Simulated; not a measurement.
# LiBH4: further runs on a relaxed guess, part 2 of 4

Aim: for this structure of LiBH4, see whether it has a gap, which orbitals make up the states near it and how charge is shared, tighten the relaxation, get the carriers' masses and repeat the electronic structure at other levels of theory.

DFT PBE, scalar-relativistic, plane waves, PAW. The steps go on from the part before.

**3. A stricter relaxation, on the response runs' mesh and smearing**

The input, input.yaml:

```yaml
crystal:
  lattice:
    - [4.2453093177, -0.0090592447, -0.0092955937]
    - [0.0652594449, 4.2552567412, -0.0061230611]
    - [0.2267914175, 0.2324391301, 5.7831896867]
  atoms:
    - { symbol: Li, position: [0.0241098935, 0.9760372224, 0.9996548368] }
    - { symbol: Li, position: [0.4441398638, 0.5531636805, 0.4996038986] }
    - { symbol: B, position: [0.9946118037, 0.4919948447, 0.7733700806] }
    - { symbol: B, position: [0.5105664334, 0.0029451139, 0.2267096545] }
    - { symbol: H, position: [0.0309804467, 0.4749652738, 0.982738988] }
    - { symbol: H, position: [0.7222978028, 0.8447453213, 0.3131394971] }
    - { symbol: H, position: [0.0883131254, 0.7472487119, 0.6946993485] }
    - { symbol: H, position: [0.5504638647, 0.2793178611, 0.2628669525] }
    - { symbol: H, position: [0.7146265659, 0.4626619941, 0.7419968955] }
    - { symbol: H, position: [0.253572687, 0.9146098688, 0.3063613463] }
    - { symbol: H, position: [0.14375964, 0.2785390346, 0.682240774] }
    - { symbol: H, position: [0.5225578732, 0.9737710728, 0.0166177276] }
basis:
  ecutwfc: 420
kpoints:
  mp_grid: { grid: [6, 6, 4] }
hamiltonian:
  xc: pbe
scf:
  occupations: { method: fixed }
output:
  forces: true
  stress: true
  eigenvalues: true
relax:
  adjacent_minimum: "off"
  f_tol: 0.001
  max_steps: 60
  cell: { stress_tol: 0.01 }
```

Command:

```bash
$ dft run input.yaml --threads 1 --pin off --max-ram 2560MiB --backend cpu --events-out ev --progress --plain --runs-dir out
```

What it wrote:

```text
Warning: RAYON_NUM_THREADS=1 ignored (pool sized by the plan → 1); use --threads N
Engine: dft, aarch64-unknown-linux-gnu
Pseudopotentials: kind: paw
Pseudopotential: Li, paw, valence charge 3, recommended cutoff 420 eV (normal), Li.paw
Pseudopotential: B, paw, valence charge 3, recommended cutoff 420 eV (normal), B.paw
Pseudopotential: H, paw, valence charge 1, recommended cutoff 420 eV (normal), H.paw
Functional definition: PBE
  parameter kappa = 0.804
  parameter beta = 0.06672455060314922
  exchange = pbe_x(kappa = kappa, mu = beta*pi^2/3)
  correlation = pbe_c(beta = beta)
Crystal: 12 atoms, lattice volume = 104.491 Å³
Basis set: ecut = 420 eV, 2029 PW (Γ), exchange–correlation on 60×60×80 points (8 copies of the dense FFT grid, shifted against one another)
Bands: 22, of which v1, the nominal top of the filled ones, is band 10 counted from 1 (9 counted from 0)
Symmetry: 1 space group operations
Space group: P1 (ITA 1), of the structure as read, at distance tolerance 4.7e-5 Å
k-points: 76 of 144 (time reversal used)
Non-local potential: Li, projectors of the file, l = 0: 3, l = 1: 2, l = 2: 1
Non-local potential: B, projectors of the file, l = 0: 2, l = 1: 2, l = 2: 1
Non-local potential: H, projectors of the file, l = 0: 2, l = 1: 1
PAW form: soft (Blöchl's): semilocal exchange-correlation on the pseudo side does not see the compensation charge
PAW one-centre angular grid: Li, 110 points (default); XC on 64 Gauss nodes
PAW one-centre angular grid: B, 110 points (default); XC on 64 Gauss nodes
PAW one-centre angular grid: H, 110 points (default); XC on 64 Gauss nodes
Initial density: superposition of atomic densities (neutral atoms: chi_scale 0, normalization atom), corrected by the library's trained network
Initial wavefunctions: pseudopotential atomic-orbital guess
Functional: x = pbe(κ = 0.804, μ = 0.2195149727645171), c = pbe(β = 0.06672455060314922)
SCF iter   1: F=—  HF=-852.026842 eV  |F-HF|=—  |Δ(HF+E_count)|=         —  Δρ=1.39e-3  dr2=1.79e-3  ethr=1.77e-3  ⟨swp⟩=4.7  Hψ=7237  notcnv=0  defer=740
preconditioner: auto → none  [insulator: Δε(μ)=6.154 eV  Ē_g=12.625 eV  n_scr=14 (ndim 8)  ℏωp=14.5 eV  f_vac=0.031  ε∞_Penn≈2.3]
SCF iter   2: F=—  HF=-852.027732 eV  |F-HF|=—  |Δ(HF+E_count)|=   8.90e-4  Δρ=6.52e-4  dr2=3.06e-4  ethr=8.95e-6  ⟨swp⟩=3.0  Hψ=3040  notcnv=0  defer=760
SCF iter   3: F=—  HF=-852.028256 eV  |F-HF|=—  |Δ(HF+E_count)|=   5.24e-4  Δρ=1.24e-4  dr2=2.13e-5  ethr=1.53e-6  ⟨swp⟩=2.0  Hψ=2081  notcnv=0  defer=760
SCF iter   4: F=—  HF=-852.028295 eV  |F-HF|=—  |Δ(HF+E_count)|=   3.93e-5  Δρ=3.45e-5  dr2=1.37e-6  ethr=1.07e-7  ⟨swp⟩=2.0  Hψ=2075  notcnv=0  defer=568
iter 5 did not close the SCF: its close was put off for the readings that it lacked (scf_convergence_deferred on its scf_iter line)
SCF iter   5: F=-852.028297 eV  HF=-852.028297 eV  |F-HF|=2.06e-7  |Δ(HF+E_count)|=   1.54e-6  Δρ=9.35e-6  dr2=5.88e-8  ethr=6.84e-9  ⟨swp⟩=2.0  Hψ=1867  notcnv=0  defer=711
SCF iter   6: F=-852.028297 eV  HF=-852.028297 eV  |F-HF|=2.60e-9  |Δ(HF+E_count)|=   2.36e-7  Δρ=1.57e-6  dr2=3.10e-9  ethr=2.94e-10  ⟨swp⟩=8.4  Hψ=10468  notcnv=0
SCF 1 converged in 6 iterations: F = -852.028297 eV  dr2 = 3.10e-9
relax step   1: F+E_penalty+E_count = -852.02829684 eV  Δ(F+E_penalty+E_count) = +0.000e0 eV  max|allowed force component| = 3.070e-3 eV/Å  Δτ_max = 0.0000 Å  P = -0.009 GPa  Ω = 104.491 Å³  (6 SCF iters, dr2 threshold 1.00e-7 eV, accepted)
Crystal: 12 atoms, lattice volume = 104.480 Å³
Basis set: ecut = 420 eV, 2027 PW (Γ), exchange–correlation on 60×60×80 points (8 copies of the dense FFT grid, shifted against one another)
Initial density: handed on by an earlier stage of this run
Initial wavefunctions: those handed on with the density
iter 1 solved again at ethr=9.71e-8 eV; its pass at ethr=3.10e-3 eV (dr2=1.94e-5 eV) is discarded
SCF iter   1: F=—  HF=-852.028313 eV  |F-HF|=—  |Δ(HF+E_count)|=         —  Δρ=1.73e-4  dr2=2.02e-5  ethr=9.71e-8  ⟨swp⟩=1.0  Hψ=6383  notcnv=0  defer=339
preconditioner: auto → none  [insulator: Δε(μ)=6.144 eV  Ē_g=12.613 eV  n_scr=14 (ndim 8)  ℏωp=14.5 eV  f_vac=0.024  ε∞_Penn≈2.3]
SCF iter   2: F=—  HF=-852.028320 eV  |F-HF|=—  |Δ(HF+E_count)|=   7.15e-6  Δρ=7.24e-5  dr2=2.27e-6  ethr=9.71e-8  ⟨swp⟩=2.2  Hψ=2091  notcnv=0  defer=339
SCF iter   3: F=—  HF=-852.028319 eV  |F-HF|=—  |Δ(HF+E_count)|=   1.27e-6  Δρ=1.59e-5  dr2=9.99e-8  ethr=1.14e-8  ⟨swp⟩=1.1  Hψ=1365  notcnv=0  defer=339
SCF iter   4: F=—  HF=-852.028319 eV  |F-HF|=—  |Δ(HF+E_count)|=   2.31e-8  Δρ=2.48e-6  dr2=6.40e-9  ethr=4.99e-10  ⟨swp⟩=2.5  Hψ=1939  notcnv=0  defer=339
SCF iter   5: F=-852.028319 eV  HF=-852.028319 eV  |F-HF|=1.68e-11  |Δ(HF+E_count)|=  9.22e-10  Δρ=6.87e-7  dr2=4.18e-10  ethr=4.47e-12  ⟨swp⟩=7.1  Hψ=8422  notcnv=0
SCF 2 converged in 5 iterations: F = -852.028319 eV  dr2 = 4.18e-10
relax step   2: F+E_penalty+E_count = -852.02831912 eV  Δ(F+E_penalty+E_count) = -2.227e-5 eV  max|allowed force component| = 1.113e-3 eV/Å  Δτ_max = 0.0013 Å  P = -0.004 GPa  Ω = 104.480 Å³  energy of the carried Pulay correction = +1.330e-5 eV  (5 SCF iters, dr2 threshold 8.94e-10 eV, accepted)
Crystal: 12 atoms, lattice volume = 104.456 Å³
iter 1 solved again at ethr=2.61e-7 eV; its pass at ethr=3.10e-3 eV (dr2=5.21e-5 eV) is discarded
SCF iter   1: F=—  HF=-852.028354 eV  |F-HF|=—  |Δ(HF+E_count)|=         —  Δρ=3.20e-4  dr2=5.45e-5  ethr=2.61e-7  ⟨swp⟩=1.6  Hψ=6854  notcnv=0  defer=342
preconditioner: auto → none  [insulator: Δε(μ)=6.143 eV  Ē_g=12.615 eV  n_scr=14 (ndim 8)  ℏωp=14.5 eV  f_vac=0.024  ε∞_Penn≈2.3]
SCF iter   2: F=—  HF=-852.028360 eV  |F-HF|=—  |Δ(HF+E_count)|=   6.67e-6  Δρ=1.47e-4  dr2=9.76e-6  ethr=2.61e-7  ⟨swp⟩=1.0  Hψ=1351  notcnv=0  defer=339
SCF iter   3: F=—  HF=-852.028359 eV  |F-HF|=—  |Δ(HF+E_count)|=   9.71e-7  Δρ=2.05e-5  dr2=4.44e-7  ethr=4.88e-8  ⟨swp⟩=1.9  Hψ=1831  notcnv=0  defer=339
SCF iter   4: F=—  HF=-852.028359 eV  |F-HF|=—  |Δ(HF+E_count)|=   7.55e-7  Δρ=4.49e-6  dr2=1.41e-8  ethr=2.22e-9  ⟨swp⟩=2.0  Hψ=1811  notcnv=0  defer=339
SCF iter   5: F=—  HF=-852.028359 eV  |F-HF|=—  |Δ(HF+E_count)|=   2.51e-9  Δρ=1.40e-6  dr2=1.15e-9  ethr=7.03e-11  ⟨swp⟩=2.4  Hψ=1830  notcnv=0  defer=339
SCF iter   6: F=-852.028359 eV  HF=-852.028359 eV  |F-HF|=1.96e-11  |Δ(HF+E_count)|=  7.57e-10  Δρ=2.24e-7  dr2=3.06e-11  ethr=1.00e-12  ⟨swp⟩=5.4  Hψ=8290  notcnv=0
SCF 3 converged in 6 iterations: F = -852.028359 eV  dr2 = 3.06e-11
relax step   3: F+E_penalty+E_count = -852.02835861 eV  Δ(F+E_penalty+E_count) = -3.950e-5 eV  max|allowed force component| = 1.466e-3 eV/Å  Δτ_max = 0.0033 Å  P = +0.004 GPa  Ω = 104.456 Å³  energy of the carried Pulay correction = +4.077e-5 eV  (6 SCF iters, dr2 threshold 7.74e-11 eV, accepted)
[... from here on, the SCF cycles and remarks between the steps are left out ...]
relax step   4: F+E_penalty+E_count = -852.02838433 eV  Δ(F+E_penalty+E_count) = -2.572e-5 eV  max|allowed force component| = 5.825e-3 eV/Å  Δτ_max = 0.0101 Å  P = -0.011 GPa  Ω = 104.447 Å³  energy of the carried Pulay correction = +5.057e-5 eV  (7 SCF iters, dr2 threshold 1.34e-10 eV, accepted)
relax step   5: F+E_penalty+E_count = -852.02842807 eV  Δ(F+E_penalty+E_count) = -4.374e-5 eV  max|allowed force component| = 8.971e-3 eV/Å  Δτ_max = 0.0153 Å  P = -0.018 GPa  Ω = 104.430 Å³  energy of the carried Pulay correction = +7.054e-5 eV  (6 SCF iters, dr2 threshold 2.12e-9 eV, accepted)
relax step   6: F+E_penalty+E_count = -852.02855229 eV  Δ(F+E_penalty+E_count) = -1.242e-4 eV  max|allowed force component| = 1.201e-2 eV/Å  Δτ_max = 0.0312 Å  P = -0.024 GPa  Ω = 104.355 Å³  energy of the carried Pulay correction = +1.583e-4 eV  (6 SCF iters, dr2 threshold 5.03e-9 eV, accepted)
relax step   7: F+E_penalty+E_count = -852.02873092 eV  Δ(F+E_penalty+E_count) = -1.786e-4 eV  max|allowed force component| = 1.549e-2 eV/Å  Δτ_max = 0.0456 Å  P = -0.035 GPa  Ω = 104.245 Å³  energy of the carried Pulay correction = +2.860e-4 eV  (7 SCF iters, dr2 threshold 9.02e-9 eV, accepted)
relax step   8: F+E_penalty+E_count = -852.02898418 eV  Δ(F+E_penalty+E_count) = -2.533e-4 eV  max|allowed force component| = 7.136e-3 eV/Å  Δτ_max = 0.0379 Å  P = -0.010 GPa  Ω = 104.114 Å³  energy of the carried Pulay correction = +4.394e-4 eV  (6 SCF iters, dr2 threshold 1.50e-8 eV, accepted)
relax step   9: F+E_penalty+E_count = -852.02827231 eV  Δ(F+E_penalty+E_count) = +7.119e-4 eV  max|allowed force component| = 1.334e-1 eV/Å  Δτ_max = 0.1548 Å  P = -0.277 GPa  Ω = 103.570 Å³  energy of the carried Pulay correction = +1.075e-3 eV  (8 SCF iters, dr2 threshold 3.18e-9 eV, rejected (line search))
relax step  10: F+E_penalty+E_count = -852.02931199 eV  Δ(F+E_penalty+E_count) = -3.278e-4 eV  max|allowed force component| = 2.877e-2 eV/Å  Δτ_max = 0.0331 Å  P = +0.069 GPa  Ω = 103.917 Å³  energy of the carried Pulay correction = +6.687e-4 eV  (10 SCF iters, accepted)
relax step  11: F+E_penalty+E_count = -852.02979340 eV  Δ(F+E_penalty+E_count) = -4.814e-4 eV  max|allowed force component| = 2.307e-2 eV/Å  Δτ_max = 0.0472 Å  P = +0.040 GPa  Ω = 103.725 Å³  energy of the carried Pulay correction = +8.937e-4 eV  (6 SCF iters, dr2 threshold 5.17e-8 eV, accepted)
relax step  12: F+E_penalty+E_count = -852.02782800 eV  Δ(F+E_penalty+E_count) = +1.965e-3 eV  max|allowed force component| = 1.834e-1 eV/Å  Δτ_max = 0.1470 Å  P = -0.439 GPa  Ω = 103.355 Å³  energy of the carried Pulay correction = +1.328e-3 eV  (7 SCF iters, dr2 threshold 3.33e-8 eV, rejected (line search))
relax step  13: F+E_penalty+E_count = -852.02733658 eV  Δ(F+E_penalty+E_count) = +2.457e-3 eV  max|allowed force component| = 5.780e-2 eV/Å  Δτ_max = 0.0270 Å  P = -0.179 GPa  Ω = 104.716 Å³  energy of the carried Pulay correction = -2.613e-4 eV  (10 SCF iters, rejected (line search))
relax step  14: F+E_penalty+E_count = -852.02977193 eV  Δ(F+E_penalty+E_count) = +2.147e-5 eV  max|allowed force component| = 3.874e-3 eV/Å  Δτ_max = 0.0144 Å  P = -0.001 GPa  Ω = 103.926 Å³  energy of the carried Pulay correction = +6.582e-4 eV  (9 SCF iters, accepted)
relax step  15: F+E_penalty+E_count = -852.02980244 eV  Δ(F+E_penalty+E_count) = -3.051e-5 eV  max|allowed force component| = 1.552e-2 eV/Å  Δτ_max = 0.0305 Å  P = -0.046 GPa  Ω = 104.055 Å³  energy of the carried Pulay correction = +5.078e-4 eV  (7 SCF iters, dr2 threshold 9.38e-10 eV, accepted)
relax step  16: F+E_penalty+E_count = -852.02970217 eV  Δ(F+E_penalty+E_count) = +1.003e-4 eV  max|allowed force component| = 6.368e-2 eV/Å  Δτ_max = 0.0730 Å  P = -0.203 GPa  Ω = 104.165 Å³  energy of the carried Pulay correction = +3.797e-4 eV  (7 SCF iters, dr2 threshold 1.51e-8 eV, accepted)
relax step  17: F+E_penalty+E_count = -852.03013119 eV  Δ(F+E_penalty+E_count) = -4.290e-4 eV  max|allowed force component| = 1.849e-2 eV/Å  Δτ_max = 0.0226 Å  P = -0.044 GPa  Ω = 104.060 Å³  energy of the carried Pulay correction = +5.025e-4 eV  (5 SCF iters, dr2 threshold 2.53e-7 eV, accepted)
relax step  18: F+E_penalty+E_count = -852.03033783 eV  Δ(F+E_penalty+E_count) = -2.066e-4 eV  max|allowed force component| = 1.065e-2 eV/Å  Δτ_max = 0.0300 Å  P = -0.031 GPa  Ω = 104.049 Å³  energy of the carried Pulay correction = +5.147e-4 eV  (6 SCF iters, dr2 threshold 2.14e-8 eV, accepted)
relax step  19: F+E_penalty+E_count = -852.02991566 eV  Δ(F+E_penalty+E_count) = +4.222e-4 eV  max|allowed force component| = 1.033e-1 eV/Å  Δτ_max = 0.1090 Å  P = -0.263 GPa  Ω = 103.993 Å³  energy of the carried Pulay correction = +5.806e-4 eV  (7 SCF iters, dr2 threshold 7.09e-9 eV, rejected (line search))
relax step  20: F+E_penalty+E_count = -852.03061779 eV  Δ(F+E_penalty+E_count) = -2.800e-4 eV  max|allowed force component| = 9.040e-3 eV/Å  Δτ_max = 0.0288 Å  P = +0.034 GPa  Ω = 103.961 Å³  energy of the carried Pulay correction = +6.179e-4 eV  (9 SCF iters, accepted)
relax step  21: F+E_penalty+E_count = -852.03076382 eV  Δ(F+E_penalty+E_count) = -1.460e-4 eV  max|allowed force component| = 3.479e-2 eV/Å  Δτ_max = 0.0772 Å  P = -0.066 GPa  Ω = 103.973 Å³  energy of the carried Pulay correction = +6.038e-4 eV  (7 SCF iters, dr2 threshold 7.78e-9 eV, accepted)
relax step  22: F+E_penalty+E_count = -852.03073833 eV  Δ(F+E_penalty+E_count) = +2.549e-5 eV  max|allowed force component| = 2.940e-3 eV/Å  Δτ_max = 0.0282 Å  P = +0.002 GPa  Ω = 104.040 Å³  energy of the carried Pulay correction = +5.254e-4 eV  (6 SCF iters, dr2 threshold 7.56e-8 eV, accepted)
relax step  23: F+E_penalty+E_count = -852.03073250 eV  Δ(F+E_penalty+E_count) = +5.829e-6 eV  max|allowed force component| = 6.087e-3 eV/Å  Δτ_max = 0.0235 Å  P = -0.025 GPa  Ω = 104.091 Å³  energy of the carried Pulay correction = +4.658e-4 eV  (7 SCF iters, dr2 threshold 5.40e-10 eV, accepted)
relax step  24: F+E_penalty+E_count = -852.03072050 eV  Δ(F+E_penalty+E_count) = +1.200e-5 eV  max|allowed force component| = 2.080e-2 eV/Å  Δτ_max = 0.0357 Å  P = -0.054 GPa  Ω = 104.124 Å³  energy of the carried Pulay correction = +4.276e-4 eV  (7 SCF iters, dr2 threshold 2.81e-9 eV, accepted)
relax step  25: F+E_penalty+E_count = -852.03075078 eV  Δ(F+E_penalty+E_count) = -3.028e-5 eV  max|allowed force component| = 5.663e-3 eV/Å  Δτ_max = 0.0043 Å  P = -0.021 GPa  Ω = 104.127 Å³  energy of the carried Pulay correction = +4.239e-4 eV  (5 SCF iters, dr2 threshold 2.70e-8 eV, accepted)
relax step  26: F+E_penalty+E_count = -852.03074074 eV  Δ(F+E_penalty+E_count) = +1.003e-5 eV  max|allowed force component| = 3.604e-3 eV/Å  Δτ_max = 0.0186 Å  P = -0.008 GPa  Ω = 104.160 Å³  energy of the carried Pulay correction = +3.852e-4 eV  (6 SCF iters, dr2 threshold 2.35e-9 eV, accepted)
relax step  27: F+E_penalty+E_count = -852.03069111 eV  Δ(F+E_penalty+E_count) = +4.964e-5 eV  max|allowed force component| = 4.805e-3 eV/Å  Δτ_max = 0.0277 Å  P = -0.005 GPa  Ω = 104.232 Å³  energy of the carried Pulay correction = +3.018e-4 eV  (7 SCF iters, dr2 threshold 1.07e-9 eV, accepted)
relax step  28: F+E_penalty+E_count = -852.03061366 eV  Δ(F+E_penalty+E_count) = +7.745e-5 eV  max|allowed force component| = 7.849e-3 eV/Å  Δτ_max = 0.0239 Å  P = -0.019 GPa  Ω = 104.307 Å³  energy of the carried Pulay correction = +2.136e-4 eV  (7 SCF iters, dr2 threshold 1.44e-9 eV, accepted)
relax step  29: F+E_penalty+E_count = -852.03057494 eV  Δ(F+E_penalty+E_count) = +3.872e-5 eV  max|allowed force component| = 2.419e-3 eV/Å  Δτ_max = 0.0074 Å  P = +0.001 GPa  Ω = 104.346 Å³  energy of the carried Pulay correction = +1.683e-4 eV  (6 SCF iters, dr2 threshold 3.85e-9 eV, accepted)
relax step  30: F+E_penalty+E_count = -852.03053851 eV  Δ(F+E_penalty+E_count) = +3.643e-5 eV  max|allowed force component| = 4.129e-3 eV/Å  Δτ_max = 0.0147 Å  P = -0.011 GPa  Ω = 104.381 Å³  energy of the carried Pulay correction = +1.279e-4 eV  (7 SCF iters, dr2 threshold 3.66e-10 eV, accepted)
relax step  31: F+E_penalty+E_count = -852.03054158 eV  Δ(F+E_penalty+E_count) = -3.073e-6 eV  max|allowed force component| = 2.527e-3 eV/Å  Δτ_max = 0.0022 Å  P = -0.006 GPa  Ω = 104.380 Å³  energy of the carried Pulay correction = +1.290e-4 eV  (5 SCF iters, dr2 threshold 1.07e-9 eV, accepted)
relax step  32: F+E_penalty+E_count = -852.03054271 eV  Δ(F+E_penalty+E_count) = -1.123e-6 eV  max|allowed force component| = 8.896e-4 eV/Å  Δτ_max = 0.0057 Å  P = -0.002 GPa  Ω = 104.381 Å³  energy of the carried Pulay correction = +1.284e-4 eV  (6 SCF iters, dr2 threshold 3.99e-10 eV, accepted)
relax step  33: F+E_penalty+E_count = -852.03052732 eV  Δ(F+E_penalty+E_count) = +1.538e-5 eV  max|allowed force component| = 1.760e-3 eV/Å  Δτ_max = 0.0157 Å  P = -0.003 GPa  Ω = 104.396 Å³  energy of the carried Pulay correction = +1.110e-4 eV  (8 SCF iters, accepted)
relax step  34: F+E_penalty+E_count = -852.03052070 eV  Δ(F+E_penalty+E_count) = +6.623e-6 eV  max|allowed force component| = 7.376e-4 eV/Å  Δτ_max = 0.0063 Å  P = +0.001 GPa  Ω = 104.402 Å³  energy of the carried Pulay correction = +1.032e-4 eV  (6 SCF iters, dr2 threshold 1.94e-10 eV, accepted)
relax step  35: F+E_penalty+E_count = -852.03049387 eV  Δ(F+E_penalty+E_count) = +2.684e-5 eV  max|allowed force component| = 3.499e-3 eV/Å  Δτ_max = 0.0141 Å  P = -0.008 GPa  Ω = 104.426 Å³  energy of the carried Pulay correction = +7.577e-5 eV  (8 SCF iters, accepted)
iter 1 solved again at ethr=2.90e-8 eV; its pass at ethr=3.10e-3 eV (dr2=5.81e-6 eV) is discarded
SCF iter   1: F=—  HF=-852.030522 eV  |F-HF|=—  |Δ(HF+E_count)|=         —  Δρ=1.06e-4  dr2=6.07e-6  ethr=2.90e-8  ⟨swp⟩=1.0  Hψ=6384  notcnv=0  defer=370
preconditioner: auto → none  [insulator: Δε(μ)=6.119 eV  Ē_g=12.612 eV  n_scr=14 (ndim 8)  ℏωp=14.5 eV  f_vac=0.020  ε∞_Penn≈2.3]
SCF iter   2: F=—  HF=-852.030491 eV  |F-HF|=—  |Δ(HF+E_count)|=   3.04e-5  Δρ=4.84e-5  dr2=1.04e-6  ethr=2.90e-8  ⟨swp⟩=2.4  Hψ=1970  notcnv=0  defer=370
SCF iter   3: F=—  HF=-852.030491 eV  |F-HF|=—  |Δ(HF+E_count)|=   6.10e-7  Δρ=7.35e-6  dr2=4.04e-8  ethr=5.21e-9  ⟨swp⟩=1.1  Hψ=1363  notcnv=0  defer=370
SCF iter   4: F=—  HF=-852.030491 eV  |F-HF|=—  |Δ(HF+E_count)|=   4.76e-9  Δρ=1.40e-6  dr2=1.82e-9  ethr=2.02e-10  ⟨swp⟩=2.0  Hψ=1868  notcnv=0  defer=370
SCF iter   5: F=-852.030491 eV  HF=-852.030491 eV  |F-HF|=3.91e-11  |Δ(HF+E_count)|=  3.84e-11  Δρ=4.42e-7  dr2=1.42e-10  ethr=3.83e-12  ⟨swp⟩=7.0  Hψ=7611  notcnv=0
SCF 36 converged in 5 iterations: F = -852.030491 eV  dr2 = 1.42e-10
relax step  36: F+E_penalty+E_count = -852.03049077 eV  Δ(F+E_penalty+E_count) = +3.096e-6 eV  max|allowed force component| = 1.076e-3 eV/Å  Δτ_max = 0.0010 Å  P = -0.003 GPa  Ω = 104.430 Å³  energy of the carried Pulay correction = +7.134e-5 eV  (5 SCF iters, dr2 threshold 7.65e-10 eV, accepted)
Step cancelled. What follows is not a result of the run: it is the report of the last solve that finished, which converged after 5 SCF iterations.
Free energy (F): -852.030491 eV
Harris-Foulkes:  -852.030491 eV  (|F-HF|=3.91e-11)
Internal energy: -852.030491 eV  (E = F + TS)
E sigma→0 (E₀):  -852.030491 eV
Fermi energy:    -2.553732 eV
--- Per-component energies (eV) ---
  E_band       = -259.191740
  E_kinetic    = 254.529564
  E_local      = -584.516041  (includes V_loc(G=0)·N_el)
  E_nonlocal   = -30.649447
  E_hartree    = 168.238055
  E_xc         = -159.158054
  E_vxc        = -198.359823  (∫ρ·V_xc dr)
  E_paw        = -203.967593  (= ΣΔE_a)
  E_vpaw       = -36.661624  (= ΣTr[D̂ρ^β])
  E_aug_tail   = -0.010484  (compensation charges beyond the density's cutoff)
  E_ewald      = -296.496491
  E_smearing   = -0.000000  (= −TS)
  E_closure    = -0.000000  (closes the sum)
  Σ components = -852.030491   (vs F -852.030491, Δ=0.00e0)
--- Forces (eV/Å), atoms counted from 1 ---
  atom   1  Li     0.00000652     0.00003396     0.00011272
  atom   2  Li     0.00004990     0.00007958    -0.00006870
  atom   3  B     -0.00032328     0.00026552     0.00017973
  atom   4  B      0.00028997     0.00004202     0.00015077
  atom   5  H     -0.00017895     0.00012101    -0.00078016
  atom   6  H     -0.00040934     0.00045993    -0.00019300
  atom   7  H     -0.00039162    -0.00062469     0.00001212
  atom   8  H     -0.00023887    -0.00020730     0.00009849
  atom   9  H      0.00107687    -0.00021016     0.00010008
  atom  10  H      0.00019266     0.00009988    -0.00004120
  atom  11  H      0.00010234    -0.00017056     0.00012611
  atom  12  H     -0.00017110     0.00010801     0.00030047
  max |Σ_I F_I| component: 5.09e-6 eV/Å
--- Stress (GPa, compression-positive) ---
       -0.190467      -0.001386       0.000176
       -0.001387      -0.187679       0.001933
        0.000179       0.001938      -0.189470
  P = ⅓ Tr σ = -0.1892 GPa (-1.892 kbar)
--- Band table (eV; the first three rows and the last of 76) ---
  k-point 0: bands = ["-45.7441", "-45.6858", "-9.3532", "-8.2069", "-4.1361", "-3.5529", "-3.4216", "-2.9421", "-2.6388", "-2.5612", "3.8524", "4.6645", "5.1129", "5.6539", "6.7477", "7.4786", "8.4706", "9.1970", "9.6753", "10.2089", "10.6819", "10.8105"]
  k-point 1: bands = ["-45.7441", "-45.6858", "-9.2249", "-8.4100", "-3.9330", "-3.4704", "-3.3434", "-3.0620", "-2.7548", "-2.6829", "4.0181", "5.0385", "5.2976", "5.6968", "6.7463", "7.4792", "7.7330", "8.8524", "9.2614", "10.1308", "10.3568", "11.1590"]
  k-point 2: bands = ["-45.7441", "-45.6858", "-8.9657", "-8.7395", "-3.5174", "-3.4972", "-3.3400", "-3.1321", "-2.8974", "-2.8628", "4.5557", "4.9662", "5.6709", "5.8195", "6.3504", "7.0512", "8.0436", "8.5133", "8.7006", "9.6672", "10.3277", "11.0337"]
  k-point 75: bands = ["-45.7438", "-45.6856", "-8.2283", "-8.2038", "-4.4509", "-4.1276", "-4.0050", "-3.8249", "-3.4453", "-3.3059", "4.6261", "4.9757", "6.9587", "7.2947", "7.4905", "7.7924", "8.0301", "8.6603", "9.8975", "10.0625", "11.4297", "11.8447"]
End of that report.
Error: SIGTERM received: cancelled by the caller after 36 completed ionic steps
```

It took 10 min on 1 thread of Arm Neoverse V1, shared host.

It was stopped at the time limit.

(Continued in part 3 of 4.)
